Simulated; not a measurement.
**SiGe3Ru: a trial structure relaxed**

Aim: relax a trial structure of SiGe3Ru and see where it ends.

Program: an electronic-structure code. Level of theory: DFT PBE, scalar-relativistic, plane waves, PAW. These are calculated values, not measurements.

## Step 1: The system as given

The structure is cubic, space group Pm-3m (No. 221). Conventional cell: a = 4.462 Å, b = 4.462 Å, c = 4.462 Å, α = 90.00°, β = 90.00°, γ = 90.00°. Si (site symmetry m-3m) has 6 Ge at 2.23 Å as nearest neighbours. Ge (site symmetry 4/mmm) is surrounded by 2 Si at 2.23 Å. Ru (site symmetry m-3m) is surrounded by 12 Ge at 3.16 Å.

Structure file:

```cif
data_structure
_symmetry_space_group_name_H-M 'Pm-3m'
_symmetry_Int_Tables_number 221
_cell_length_a 4.4624
_cell_length_b 4.4624
_cell_length_c 4.4624
_cell_angle_alpha 90.000
_cell_angle_beta 90.000
_cell_angle_gamma 90.000
_cell_volume 88.86
loop_
_atom_site_label
_atom_site_type_symbol
_atom_site_symmetry_multiplicity
_atom_site_Wyckoff_symbol
_atom_site_fract_x
_atom_site_fract_y
_atom_site_fract_z
_atom_site_occupancy
Si1 Si 1 b 0.50000 0.50000 0.50000 1
Ge1 Ge 3 c 0.00000 0.50000 0.50000 1
Ru1 Ru 1 a 0.00000 0.00000 0.00000 1
```

A structure generator made this guess: species swapped into a database cell of ScBRh3 (Pm-3m, No. 221), with Ru on the Sc sites, Si on the B sites and Ge on the Rh sites. Lengths come from tabulated atomic sizes and are only a guess.

## Step 2: Probe: one point on a coarse mesh

File input.yaml:

```yaml
crystal:
  lattice:
    - [4.46241659, 0.0, 0.0]
    - [0.0, 4.46241659, 0.0]
    - [0.0, 0.0, 4.46241659]
  atoms:
    - { symbol: Si, position: [0.5, 0.5, 0.5] }
    - { symbol: Ge, position: [0.0, 0.5, 0.5] }
    - { symbol: Ge, position: [0.5, 0.0, 0.5] }
    - { symbol: Ge, position: [0.5, 0.5, 0.0] }
    - { symbol: Ru, position: [0.0, 0.0, 0.0] }
basis:
  ecutwfc: 420
kpoints:
  mp_grid: { grid: [4, 4, 4] }
hamiltonian:
  xc: pbe
scf:
  occupations: { method: gaussian, width: 0.1 }
  lower_state_search: "off"
output:
  forces: true
  stress: true
  eigenvalues: true
```

On the command line:

```bash
dft run input.yaml --threads 1 --pin off --max-ram 2560MiB --backend cpu --events-out ev --progress --plain --runs-dir out
```

What it wrote, shortened:

```text
Warning: RAYON_NUM_THREADS=1 ignored (pool sized by the plan → 1); use --threads N
[...]
Pseudopotentials: kind: paw
Pseudopotential: Si, paw, valence charge 4, recommended cutoff 420 eV (normal), Si.paw
Pseudopotential: Ge, paw, valence charge 14, recommended cutoff 420 eV (normal), Ge.paw
Pseudopotential: Ru, paw, valence charge 16, recommended cutoff 420 eV (normal), Ru.paw
Functional definition: PBE
[...]
Crystal: 5 atoms, lattice volume = 88.861 Å³
Basis set: ecut = 420 eV, 1743 PW (Γ), exchange–correlation on 60×60×60 points (8 copies of the dense FFT grid, shifted against one another)
Bands: 38, of which v1, the nominal top of the filled ones, is band 31 counted from 1 (30 counted from 0)
Symmetry: 48 space group operations
Space group: Pm-3m (ITA 221), of the structure as read, at distance tolerance 4.5e-5 Å
k-points: 10 of 64
[...]
SCF iter   1: F=—  HF=-19393.255923 eV  |F-HF|=—  |Δ(HF+E_count)|=         —  Δρ=8.11e-3  dr2=3.58e-2  ethr=1.77e-3  ⟨swp⟩=6.4  Hψ=1474  notcnv=0  defer=2
[...]
SCF iter   8: F=-19393.247292 eV  HF=-19393.247292 eV  |F-HF|=4.44e-10  |Δ(HF+E_count)|=   8.27e-9  Δρ=2.43e-6  dr2=3.64e-9  ethr=1.61e-10  ⟨swp⟩=8.5  Hψ=1445  notcnv=0
[...]
SCF converged after 8 iterations
Free energy (F): -19393.247292 eV
[...]
E sigma→0 (E₀):  -19393.232631 eV
Entropy (-TS):   -0.029321 eV (-5.864 meV/atom)
Fermi energy:    11.675604 eV
[...]
--- Forces (eV/Å), atoms counted from 1 ---
  atom   1  Si     0.00000000    -0.00000000     0.00000000
  atom   2  Ge     0.00000000     0.00000000     0.00000000
  atom   3  Ge     0.00000000    -0.00000000     0.00000000
  atom   4  Ge     0.00000000    -0.00000000    -0.00000000
  atom   5  Ru    -0.00000000    -0.00000000    -0.00000000
[...]
--- Stress (GPa, compression-positive) ---
       11.650405      -0.000000       0.000000
        0.000000      11.650405       0.000000
        0.000000       0.000000      11.650405
  P = ⅓ Tr σ = 11.6504 GPa (116.504 kbar)
--- Band table (eV; the first three rows and the last of 10) ---
[...]
```

Run time: 6.8 s. Hardware: 1 thread of Intel Xeon at 2.50GHz (Skylake/Cascade Lake), shared host; peak memory 0.38 GiB.

The probe gives pressure 11.7 GPa, largest force 0.00 eV/Å, gap on this mesh none (metal). A guess like this is first relaxed loosely on the coarse mesh.

## Step 3: A loose first relaxation

input.yaml: that of step 2 with these lines changed.

```diff
@@ -24 +24,6 @@
   eigenvalues: true
+relax:
+  adjacent_minimum: "off"
+  f_tol: 0.04
+  max_steps: 70
+  cell: { stress_tol: 0.4 }
```

On the command line:

```bash
dft run input.yaml --threads 1 --pin off --max-ram 2560MiB --backend cpu --events-out ev --progress --plain --runs-dir out
```

What it wrote:

```text
Warning: RAYON_NUM_THREADS=1 ignored (pool sized by the plan → 1); use --threads N
Engine: dft, x86_64-unknown-linux-gnu
Pseudopotentials: kind: paw
Pseudopotential: Si, paw, valence charge 4, recommended cutoff 420 eV (normal), Si.paw
Pseudopotential: Ge, paw, valence charge 14, recommended cutoff 420 eV (normal), Ge.paw
Pseudopotential: Ru, paw, valence charge 16, recommended cutoff 420 eV (normal), Ru.paw
Functional definition: PBE
  parameter kappa = 0.804
  parameter beta = 0.06672455060314922
  exchange = pbe_x(kappa = kappa, mu = beta*pi^2/3)
  correlation = pbe_c(beta = beta)
Crystal: 5 atoms, lattice volume = 88.861 Å³
Basis set: ecut = 420 eV, 1743 PW (Γ), exchange–correlation on 60×60×60 points (8 copies of the dense FFT grid, shifted against one another)
Bands: 38, of which v1, the nominal top of the filled ones, is band 31 counted from 1 (30 counted from 0)
Symmetry: 48 space group operations
Space group: Pm-3m (ITA 221), of the structure as read, at distance tolerance 4.5e-5 Å
k-points: 10 of 64
Non-local potential: Si, projectors of the file, l = 0: 2, l = 1: 2, l = 2: 2
Non-local potential: Ge, projectors of the file, l = 0: 2, l = 1: 2, l = 2: 3, l = 3: 1
Non-local potential: Ru, projectors of the file, l = 0: 3, l = 1: 2, l = 2: 2, l = 3: 1
PAW form: soft (Blöchl's): semilocal exchange-correlation on the pseudo side does not see the compensation charge
PAW one-centre angular grid: Si, 110 points (default); XC on 64 Gauss nodes
PAW one-centre angular grid: Ge, 590 points (default); XC on 64 Gauss nodes
PAW one-centre angular grid: Ru, 590 points (default); XC on 64 Gauss nodes
Initial density: superposition of atomic densities (neutral atoms: chi_scale 0, normalization atom), corrected by the library's trained network
Initial wavefunctions: pseudopotential atomic-orbital guess
Functional: x = pbe(κ = 0.804, μ = 0.2195149727645171), c = pbe(β = 0.06672455060314922)
SCF iter   1: F=—  HF=-19393.255922 eV  |F-HF|=—  |Δ(HF+E_count)|=         —  Δρ=8.11e-3  dr2=3.58e-2  ethr=1.77e-3  ⟨swp⟩=6.4  Hψ=1474  notcnv=0  defer=2
preconditioner: auto → Kerker (q_TF=auto, 2.569 Å⁻¹)  [metal: Δε(μ)=0.080 eV  Ē_g=18.268 eV  σ=0.100 eV  W_gap=0.43  n_scr=26 (ndim 8)  ℏωp=28.9 eV  f_vac=0.000  D(μ)=5.53/eV (n_scr^D=56)]
SCF iter   2: F=—  HF=-19393.251337 eV  |F-HF|=—  |Δ(HF+E_count)|=   4.58e-3  Δρ=4.63e-3  dr2=2.08e-2  ethr=5.77e-5  ⟨swp⟩=1.0  Hψ=460  notcnv=0  defer=2
SCF iter   3: F=—  HF=-19393.247104 eV  |F-HF|=—  |Δ(HF+E_count)|=   4.23e-3  Δρ=9.62e-4  dr2=7.48e-4  ethr=3.35e-5  ⟨swp⟩=2.0  Hψ=458  notcnv=0  defer=2
SCF iter   4: F=—  HF=-19393.247036 eV  |F-HF|=—  |Δ(HF+E_count)|=   6.75e-5  Δρ=3.96e-4  dr2=1.30e-4  ethr=1.21e-6  ⟨swp⟩=2.7  Hψ=670  notcnv=0  defer=2
SCF iter   5: F=—  HF=-19393.247039 eV  |F-HF|=—  |Δ(HF+E_count)|=   2.57e-6  Δρ=1.49e-4  dr2=1.47e-5  ethr=2.10e-7  ⟨swp⟩=2.0  Hψ=630  notcnv=0  defer=2
SCF iter   6: F=—  HF=-19393.247291 eV  |F-HF|=—  |Δ(HF+E_count)|=   2.52e-4  Δρ=5.90e-5  dr2=2.33e-6  ethr=2.37e-8  ⟨swp⟩=2.0  Hψ=608  notcnv=0  defer=2
SCF iter   7: F=—  HF=-19393.247292 eV  |F-HF|=—  |Δ(HF+E_count)|=   4.28e-7  Δρ=1.25e-5  dr2=2.08e-7  ethr=3.76e-9  ⟨swp⟩=2.8  Hψ=658  notcnv=0  defer=2
SCF iter   8: F=-19393.247292 eV  HF=-19393.247292 eV  |F-HF|=4.47e-10  |Δ(HF+E_count)|=   8.31e-9  Δρ=2.43e-6  dr2=3.65e-9  ethr=1.61e-10  ⟨swp⟩=8.5  Hψ=1444  notcnv=0
SCF 1 converged in 8 iterations: F = -19393.247292 eV  dr2 = 3.65e-9
relax step   1: F+E_penalty+E_count = -19393.24729172 eV  Δ(F+E_penalty+E_count) = +0.000e0 eV  max|allowed force component| = 1.428e-28 eV/Å  Δτ_max = 0.0000 Å  P = +11.650 GPa  Ω = 88.861 Å³  (8 SCF iters, dr2 threshold 1.00e-7 eV, accepted)
Crystal: 5 atoms, lattice volume = 97.184 Å³
Basis set: ecut = 420 eV, 1935 PW (Γ), exchange–correlation on 60×60×60 points (8 copies of the dense FFT grid, shifted against one another)
Initial density: handed on by an earlier stage of this run
Initial wavefunctions: those handed on with the density
iter 1 solved again at ethr=1.77e-3 eV; its pass at ethr=3.10e-3 eV (dr2=1.10e0 eV) is discarded
SCF iter   1: F=—  HF=-19393.676690 eV  |F-HF|=—  |Δ(HF+E_count)|=         —  Δρ=2.01e-2  dr2=1.10e0  ethr=1.77e-3  ⟨swp⟩=1.0  Hψ=1741  notcnv=0
preconditioner: auto → Kerker (q_TF=auto, 2.531 Å⁻¹)  [metal: Δε(μ)=0.024 eV  Ē_g=17.915 eV  σ=0.100 eV  W_gap=0.13  n_scr=26 (ndim 8)  ℏωp=27.7 eV  f_vac=0.000  D(μ)=8.14/eV (n_scr^D=92)]
SCF iter   2: F=—  HF=-19393.622291 eV  |F-HF|=—  |Δ(HF+E_count)|=   5.44e-2  Δρ=1.00e-2  dr2=3.02e-1  ethr=1.77e-3  ⟨swp⟩=1.0  Hψ=380  notcnv=0
SCF iter   3: F=—  HF=-19393.599340 eV  |F-HF|=—  |Δ(HF+E_count)|=   2.30e-2  Δρ=1.61e-3  dr2=9.43e-3  ethr=4.87e-4  ⟨swp⟩=1.0  Hψ=380  notcnv=0
SCF iter   4: F=—  HF=-19393.598721 eV  |F-HF|=—  |Δ(HF+E_count)|=   6.19e-4  Δρ=4.88e-4  dr2=3.53e-4  ethr=1.52e-5  ⟨swp⟩=1.3  Hψ=458  notcnv=0
SCF iter   5: F=—  HF=-19393.598868 eV  |F-HF|=—  |Δ(HF+E_count)|=   1.47e-4  Δρ=1.97e-4  dr2=4.47e-5  ethr=5.69e-7  ⟨swp⟩=2.0  Hψ=644  notcnv=0
SCF iter   6: F=—  HF=-19393.598846 eV  |F-HF|=—  |Δ(HF+E_count)|=   2.21e-5  Δρ=6.36e-5  dr2=7.09e-6  ethr=7.21e-8  ⟨swp⟩=2.0  Hψ=639  notcnv=0
SCF iter   7: F=-19393.598846 eV  HF=-19393.598846 eV  |F-HF|=1.84e-8  |Δ(HF+E_count)|=   2.22e-7  Δρ=1.67e-5  dr2=3.65e-7  ethr=8.06e-10  ⟨swp⟩=5.9  Hψ=1597  notcnv=0
SCF 2 converged in 7 iterations: F = -19393.598846 eV  dr2 = 3.65e-7
relax step   2: F+E_penalty+E_count = -19393.59884590 eV  Δ(F+E_penalty+E_count) = -3.516e-1 eV  max|allowed force component| = 1.072e-29 eV/Å  Δτ_max = 0.0000 Å  P = +2.664 GPa  Ω = 97.184 Å³  energy of the carried Pulay correction = -1.843e-3 eV  (7 SCF iters, dr2 threshold 5.00e-7 eV, accepted)
Crystal: 5 atoms, lattice volume = 99.958 Å³
iter 1 solved again at ethr=1.37e-4 eV; its pass at ethr=3.10e-3 eV (dr2=8.47e-2 eV) is discarded
SCF iter   1: F=—  HF=-19393.631485 eV  |F-HF|=—  |Δ(HF+E_count)|=         —  Δρ=5.55e-3  dr2=8.49e-2  ethr=1.37e-4  ⟨swp⟩=1.0  Hψ=1773  notcnv=0
preconditioner: auto → Kerker (q_TF=auto, 2.520 Å⁻¹)  [metal: Δε(μ)=0.035 eV  Ē_g=17.820 eV  σ=0.100 eV  W_gap=0.19  n_scr=26 (ndim 8)  ℏωp=27.3 eV  f_vac=0.000  D(μ)=8.33/eV (n_scr^D=92)]
SCF iter   2: F=—  HF=-19393.626794 eV  |F-HF|=—  |Δ(HF+E_count)|=   4.69e-3  Δρ=2.72e-3  dr2=2.27e-2  ethr=1.37e-4  ⟨swp⟩=1.0  Hψ=380  notcnv=0
SCF iter   3: F=—  HF=-19393.624933 eV  |F-HF|=—  |Δ(HF+E_count)|=   1.86e-3  Δρ=3.14e-4  dr2=3.53e-4  ethr=3.66e-5  ⟨swp⟩=1.0  Hψ=380  notcnv=0
SCF iter   4: F=—  HF=-19393.624999 eV  |F-HF|=—  |Δ(HF+E_count)|=   6.54e-5  Δρ=1.13e-4  dr2=1.44e-5  ethr=5.70e-7  ⟨swp⟩=2.0  Hψ=648  notcnv=0
SCF iter   5: F=—  HF=-19393.624997 eV  |F-HF|=—  |Δ(HF+E_count)|=   1.57e-6  Δρ=4.89e-5  dr2=2.59e-6  ethr=2.32e-8  ⟨swp⟩=2.0  Hψ=633  notcnv=0
SCF iter   6: F=—  HF=-19393.624996 eV  |F-HF|=—  |Δ(HF+E_count)|=   1.28e-6  Δρ=1.83e-5  dr2=6.32e-7  ethr=8.06e-10  ⟨swp⟩=5.9  Hψ=1600  notcnv=0
SCF iter   7: F=-19393.624996 eV  HF=-19393.624996 eV  |F-HF|=7.26e-9  |Δ(HF+E_count)|=   2.57e-8  Δρ=5.16e-6  dr2=3.84e-8  ethr=8.06e-10  ⟨swp⟩=3.7  Hψ=1072  notcnv=0
SCF 3 converged in 7 iterations: F = -19393.624996 eV  dr2 = 3.84e-8
relax step   3: F+E_penalty+E_count = -19393.62499586 eV  Δ(F+E_penalty+E_count) = -2.615e-2 eV  max|allowed force component| = 9.390e-30 eV/Å  Δτ_max = 0.0000 Å  P = +0.477 GPa  Ω = 99.958 Å³  energy of the carried Pulay correction = -2.421e-3 eV  (7 SCF iters, dr2 threshold 5.00e-7 eV, accepted)
Crystal: 5 atoms, lattice volume = 100.637 Å³
iter 1 solved again at ethr=7.05e-6 eV; its pass at ethr=3.10e-3 eV (dr2=4.37e-3 eV) is discarded
SCF iter   1: F=—  HF=-19393.626109 eV  |F-HF|=—  |Δ(HF+E_count)|=         —  Δρ=1.29e-3  dr2=4.56e-3  ethr=7.05e-6  ⟨swp⟩=2.9  Hψ=1532  notcnv=0
preconditioner: auto → Kerker (q_TF=auto, 2.517 Å⁻¹)  [metal: Δε(μ)=0.025 eV  Ē_g=17.800 eV  σ=0.100 eV  W_gap=0.14  n_scr=26 (ndim 8)  ℏωp=27.2 eV  f_vac=0.000  D(μ)=8.11/eV (n_scr^D=80)]
SCF iter   2: F=—  HF=-19393.625856 eV  |F-HF|=—  |Δ(HF+E_count)|=   2.53e-4  Δρ=6.46e-4  dr2=1.27e-3  ethr=7.05e-6  ⟨swp⟩=1.0  Hψ=380  notcnv=0
SCF iter   3: F=—  HF=-19393.625754 eV  |F-HF|=—  |Δ(HF+E_count)|=   1.02e-4  Δρ=6.88e-5  dr2=1.32e-5  ethr=2.05e-6  ⟨swp⟩=1.1  Hψ=381  notcnv=0
SCF iter   4: F=—  HF=-19393.625840 eV  |F-HF|=—  |Δ(HF+E_count)|=   8.53e-5  Δρ=2.48e-5  dr2=3.93e-7  ethr=2.13e-8  ⟨swp⟩=2.0  Hψ=641  notcnv=0
iter 5 did not close the SCF: its close was put off for the readings that it lacked (scf_convergence_deferred on its scf_iter line)
SCF iter   5: F=-19393.625839 eV  HF=-19393.625839 eV  |F-HF|=1.06e-7  |Δ(HF+E_count)|=   3.34e-7  Δρ=1.32e-5  dr2=2.06e-7  ethr=6.33e-10  ⟨swp⟩=2.0  Hψ=609  notcnv=0
SCF iter   6: F=-19393.625839 eV  HF=-19393.625839 eV  |F-HF|=9.66e-9  |Δ(HF+E_count)|=   2.61e-8  Δρ=4.85e-6  dr2=3.58e-8  ethr=3.33e-10  ⟨swp⟩=2.2  Hψ=1416  notcnv=0
SCF 4 converged in 6 iterations: F = -19393.625839 eV  dr2 = 3.58e-8
relax step   4: F+E_penalty+E_count = -19393.62583923 eV  Δ(F+E_penalty+E_count) = -8.434e-4 eV  max|allowed force component| = 8.125e-30 eV/Å  Δτ_max = 0.0000 Å  P = -0.011 GPa  Ω = 100.637 Å³  energy of the carried Pulay correction = -2.560e-3 eV  (6 SCF iters, dr2 threshold 5.00e-7 eV, accepted)
Basis set: ecut = 420 eV, 1935 PW (Γ), exchange–correlation on 64×64×64 points (8 copies of the dense FFT grid, shifted against one another)
Initial wavefunctions: pseudopotential atomic-orbital guess (no wavefunctions were taken with the density)
iter 1 solved again at ethr=2.13e-6 eV; its pass at ethr=3.10e-3 eV (dr2=1.32e-3 eV) is discarded
SCF iter   1: F=—  HF=-19393.601092 eV  |F-HF|=—  |Δ(HF+E_count)|=         —  Δρ=2.16e-3  dr2=1.52e-4  ethr=2.13e-6  ⟨swp⟩=2.7  Hψ=2216  notcnv=0
preconditioner: auto → Kerker (q_TF=auto, 2.517 Å⁻¹)  [metal: Δε(μ)=0.024 eV  Ē_g=17.802 eV  σ=0.100 eV  W_gap=0.13  n_scr=26 (ndim 8)  ℏωp=27.2 eV  f_vac=0.000  D(μ)=8.02/eV (n_scr^D=80)]
SCF iter   2: F=—  HF=-19393.622519 eV  |F-HF|=—  |Δ(HF+E_count)|=   2.14e-2  Δρ=1.09e-3  dr2=3.14e-5  ethr=2.45e-7  ⟨swp⟩=2.0  Hψ=502  notcnv=0
SCF iter   3: F=—  HF=-19393.629145 eV  |F-HF|=—  |Δ(HF+E_count)|=   6.63e-3  Δρ=3.09e-4  dr2=6.01e-6  ethr=5.07e-8  ⟨swp⟩=2.0  Hψ=502  notcnv=0
SCF iter   4: F=—  HF=-19393.629568 eV  |F-HF|=—  |Δ(HF+E_count)|=   4.23e-4  Δρ=1.28e-4  dr2=1.58e-6  ethr=9.70e-9  ⟨swp⟩=2.0  Hψ=623  notcnv=0
SCF iter   5: F=—  HF=-19393.629650 eV  |F-HF|=—  |Δ(HF+E_count)|=   8.23e-5  Δρ=2.94e-5  dr2=2.46e-7  ethr=2.55e-9  ⟨swp⟩=2.0  Hψ=524  notcnv=0
SCF iter   6: F=—  HF=-19393.629654 eV  |F-HF|=—  |Δ(HF+E_count)|=   3.95e-6  Δρ=4.02e-6  dr2=1.35e-8  ethr=3.97e-10  ⟨swp⟩=2.7  Hψ=602  notcnv=0
SCF iter   7: F=-19393.629654 eV  HF=-19393.629654 eV  |F-HF|=1.13e-10  |Δ(HF+E_count)|=   4.86e-8  Δρ=4.36e-7  dr2=1.70e-10  ethr=5.16e-12  ⟨swp⟩=4.0  Hψ=1166  notcnv=0
SCF 5 converged in 7 iterations: F = -19393.629654 eV  dr2 = 1.70e-10
relax step   5: F+E_penalty+E_count = -19393.62965412 eV  Δ(F+E_penalty+E_count) = -3.815e-3 eV  max|allowed force component| = 8.664e-30 eV/Å  Δτ_max = 0.0000 Å  P = +0.050 GPa  Ω = 100.637 Å³  stress off target by 4.98e-2 GPa  SCF on the basis re-selected at this cell (its energy is not comparable with the rows above)  (7 SCF iters)
basis re-selected at this cell: Δ(F+E_penalty+E_count) = -3.815e-3 eV, ΔP = +0.061 GPa vs the last step (what re-selecting the basis moved, of the pressure what is left beyond the Pulay correction that the steps carried, after the strain that the cell walked since its last selection, with what the two solves' SCF thresholds leave and, on support functions, any second-order correction that the steps lacked; it is no measure of the basis error at this ecutwfc). The dense FFT grid was sized anew with the basis: this SCF ran on 32×32×32 points, the steps before it on 30×30×30, so part of this shift can come from that change (see relax.cell in the input reference). This SCF's stress stands 4.98e-2 GPa from its target on what of the cell is left free (relax.cell.stress_tol is 4.00e-1 GPa) and its largest allowed force component is 8.66e-30 eV/Å (relax.f_tol is 4.00e-2 eV/Å): within both
SCF converged after 7 iterations
Free energy (F): -19393.629654 eV
Harris-Foulkes:  -19393.629654 eV  (|F-HF|=1.13e-10)
Internal energy: -19393.589507 eV  (E = F + TS)
E sigma→0 (E₀):  -19393.609581 eV
Entropy (-TS):   -0.040147 eV (-8.029 meV/atom)
Fermi energy:    9.818679 eV
--- Per-component energies (eV) ---
  E_band       = -608.156107
  E_kinetic    = 887.139441
  E_local      = -8806.555514  (includes V_loc(G=0)·N_el)
  E_nonlocal   = 1622.881441
  E_hartree    = 3656.498315
  E_xc         = -469.307642
  E_vxc        = -474.962908  (∫ρ·V_xc dr)
  E_paw        = -10026.321279  (= ΣΔE_a)
  E_vpaw       = -1149.655876  (= ΣTr[D̂ρ^β])
  E_aug_tail   = 0.001229  (compensation charges beyond the density's cutoff)
  E_ewald      = -6257.925498
  E_smearing   = -0.040147  (= −TS)
  E_closure    = 0.000000  (closes the sum)
  Σ components = -19393.629654   (vs F -19393.629654, Δ=0.00e0)
--- Forces (eV/Å), atoms counted from 1 ---
  atom   1  Si    -0.00000000    -0.00000000     0.00000000
  atom   2  Ge     0.00000000    -0.00000000    -0.00000000
  atom   3  Ge    -0.00000000    -0.00000000     0.00000000
  atom   4  Ge    -0.00000000     0.00000000     0.00000000
  atom   5  Ru     0.00000000    -0.00000000     0.00000000
  max |Σ_I F_I| component: 1.87e-29 eV/Å
--- Stress (GPa, compression-positive) ---
        0.049779      -0.000000      -0.000000
       -0.000000       0.049779       0.000000
       -0.000000       0.000000       0.049779
  P = ⅓ Tr σ = 0.0498 GPa (0.498 kbar)
--- Band table (eV; the first three rows and the last of 10) ---
  k-point 0: bands = ["-61.5610", "-31.5789", "-31.5789", "-31.5789", "-14.7124", "-14.6764", "-14.6764", "-14.6697", "-14.6697", "-14.6697", "-14.6496", "-14.6496", "-14.6496", "-14.6451", "-14.6396", "-14.6396", "-14.5896", "-14.5896", "-14.5896", "-2.8562", "3.1934", "3.1934", "4.7393", "4.7393", "4.7393", "7.1286", "9.3276", "9.3276", "9.3276", "9.4992", "9.4992", "11.8126", "11.8126", "11.8126", "11.9014", "11.9014", "11.9014", "14.4372"]
  k-point 1: bands = ["-61.5610", "-31.5792", "-31.5788", "-31.5788", "-14.7023", "-14.6760", "-14.6723", "-14.6677", "-14.6674", "-14.6674", "-14.6515", "-14.6489", "-14.6467", "-14.6426", "-14.6426", "-14.6395", "-14.5993", "-14.5993", "-14.5896", "-2.5616", "1.5173", "3.3182", "4.9077", "4.9077", "5.6976", "8.7490", "8.9071", "9.1376", "9.1376", "9.3627", "9.7665", "10.1710", "10.5217", "10.5217", "12.2615", "12.5340", "12.5340", "15.3662"]
  k-point 2: bands = ["-61.5610", "-31.5795", "-31.5788", "-31.5788", "-14.6880", "-14.6756", "-14.6659", "-14.6659", "-14.6659", "-14.6652", "-14.6580", "-14.6550", "-14.6540", "-14.6393", "-14.6224", "-14.6224", "-14.6214", "-14.6214", "-14.5896", "-2.1268", "0.3613", "3.4587", "5.1026", "5.1026", "6.3377", "8.1567", "8.9081", "9.2617", "9.2617", "9.3479", "9.3479", "9.3988", "9.5988", "12.4605", "13.2312", "13.2619", "13.2778", "13.2778"]
  k-point 9: bands = ["-61.5610", "-31.5794", "-31.5794", "-31.5794", "-14.6788", "-14.6712", "-14.6712", "-14.6712", "-14.6696", "-14.6696", "-14.6696", "-14.6588", "-14.6588", "-14.6199", "-14.6199", "-14.6199", "-14.6070", "-14.6070", "-14.6070", "-0.1809", "0.9922", "0.9922", "0.9922", "6.5807", "6.5807", "6.5807", "9.6978", "9.6978", "9.7278", "9.7278", "9.7278", "10.2405", "11.8939", "11.8939", "14.3980", "14.3980", "14.3980", "14.9826"]
--- Relaxed structure (4 steps of the walk, 4 accepted, 1 SCFs on fresh bases) ---
  F+E_penalty+E_count = -19393.62965412 eV   max|allowed force component| = 8.664e-30 eV/Å   (the final SCF, on the basis selected at the relaxed cell)
  cell:  # Å, volume = 100.6368 Å³
    - [4.651420609331609, -4.172848212839011e-34, -9.62964972193618e-35]
    - [-1.4444474582904267e-33, 4.651420609331609, 0.0]
    - [9.30866139787164e-34, 0.0, 4.651420609331608]
  atoms:
    - { symbol: Si, position: [0.5, 0.5, 0.49999999999999994] }
    - { symbol: Ge, position: [-2.1291724339685507e-34, 0.5, 0.49999999999999994] }
    - { symbol: Ge, position: [0.5, -4.603616073447269e-35, 0.49999999999999994] }
    - { symbol: Ge, position: [0.5, 0.5, -1.61126562570578e-34] }
    - { symbol: Ru, position: [8.22896373129025e-34, -5.063977680787417e-34, -1.6112656257053875e-34] }
```

Run time: 33 s. Hardware: 1 thread of Intel Xeon at 2.50GHz (Skylake/Cascade Lake), shared host; peak memory 0.41 GiB.

The steps of the relaxation:

```csv
step,energy from step 1 (eV/cell),largest force component (eV/Å),pressure (GPa),volume (Å³)
1,0.0000,0.0000,11.65,88.86
2,-0.3516,0.0000,2.66,97.18
3,-0.3777,0.0000,0.48,99.96
4,-0.3785,0.0000,-0.01,100.64
5,-0.3824,0.0000,0.05,100.64
```

Step 1 is the start. Step 5 repeats the geometry before it on a plane-wave basis chosen anew for that cell, so its energy need not be comparable with the rows above.

|  | before | after | change |
| --- | --- | --- | --- |
| a (Å) | 4.462 | 4.651 | +4.2 % |
| b (Å) | 4.462 | 4.651 | +4.2 % |
| c (Å) | 4.462 | 4.651 | +4.2 % |
| volume (Å³/atom) | 17.77 | 20.13 | +13.3 % |
| shortest distance (Å) | 2.231 | 2.326 | +4.2 % |
| space group (0.01 Å) | Pm-3m | Pm-3m | same |

Forces and stress were held to the start's 48 operations: a distortion of lower symmetry was not tested.

[end of part 1 of 2]
